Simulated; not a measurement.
Debugging a ladder of methods at one geometry of CH6B2O, SMILES BB(C)O (unnamed code's Python interface).

Input file `ch6b2o.xyz`:
```text
10

B    -1.20060    0.81040   -0.58410
B     0.08990   -0.09620   -0.37110
C     0.39110   -0.67730    1.05550
O     1.03690   -0.39210   -1.50680
H    -1.49320    1.27750   -1.68590
H    -1.95890    1.11920    0.31380
H    -0.39080   -1.31190    1.41950
H     1.38670   -1.27410    1.01680
H     0.57860    0.17270    1.82730
H     1.64330    0.32060   -1.48210
```

The script, `methods_ch6b2o.py`:
```python
# -*- coding: utf-8 -*-
"""One geometry of CH6B2O, method by method."""

import dft

geometry = dft.Crystal.molecule_from_extxyz("ch6b2o.xyz")

setup = geometry.calculation()
setup = setup.basis(gaussian="cc-pVDZ")
setup = setup.charge(0.5)

methods = ["mp2", "ccsd", "ccsd_t"]
batch = dft.Session.batch([setup.correlation(m).input() for m in methods])
reports = sorted(batch.plan().execute().molecular_reports, key=lambda each: each["member"])
print(f"Hartree-Fock reference {reports[0]['reference_energy_ev'] / 27.211386246:.6f} Ha")
best = reports[-1]["free_energy_ev"] - reports[-1]["reference_energy_ev"]
for method, each in zip(methods, reports):
    gained = each["free_energy_ev"] - each["reference_energy_ev"]
    print(f"{method:8s} total {each['free_energy_ev'] / 27.211386246:.6f} Ha  correlation {gained:9.4f} eV  ({100 * gained / best:.1f} % of the last)")
```

```console
$ python methods_ch6b2o.py
Traceback (most recent call last):
  File "methods_ch6b2o.py", line 13, in <module>
    batch = dft.Session.batch([setup.correlation(m).input() for m in methods])
dft.GaussianBasisError: member 0 of the batch: invalid value for `total_charge`: a molecule in open space takes a whole number
$ echo $?
1
```

Why does it end like this?

The fault: a molecule's charge must be whole. The change:

Script `methods_ch6b2o.py`:
```python
# -*- coding: utf-8 -*-
"""One geometry of CH6B2O, method by method."""

import dft

geometry = dft.Crystal.molecule_from_extxyz("ch6b2o.xyz")

setup = geometry.calculation().basis(gaussian="cc-pVDZ")

methods = ["mp2", "ccsd", "ccsd_t"]
batch = dft.Session.batch([setup.correlation(m).input() for m in methods])
reports = sorted(batch.plan().execute().molecular_reports, key=lambda each: each["member"])
print(f"Hartree-Fock reference {reports[0]['reference_energy_ev'] / 27.211386246:.6f} Ha")
best = reports[-1]["free_energy_ev"] - reports[-1]["reference_energy_ev"]
for method, each in zip(methods, reports):
    gained = each["free_energy_ev"] - each["reference_energy_ev"]
    print(f"{method:8s} total {each['free_energy_ev'] / 27.211386246:.6f} Ha  correlation {gained:9.4f} eV  ({100 * gained / best:.1f} % of the last)")
```

With that change:

```console
$ python methods_ch6b2o.py
Hartree-Fock reference -165.567089 Ha
mp2      total -166.060571 Ha  correlation  -13.4283 eV  (88.5 % of the last)
ccsd     total -166.110537 Ha  correlation  -14.7880 eV  (97.5 % of the last)
ccsd_t   total -166.124485 Ha  correlation  -15.1675 eV  (100.0 % of the last)
```

Reading the output:
- Total energies depend on the basis set; only differences at equal settings carry meaning.
- The geometry is a force-field or estimated start, not a minimum of this method, and the basis set is short of its limit. A lower total doesn't mark the better method: functionals have no common bound, and MP2 and coupled cluster aren't variational.
- Inner cores stay frozen, so this is valence correlation.
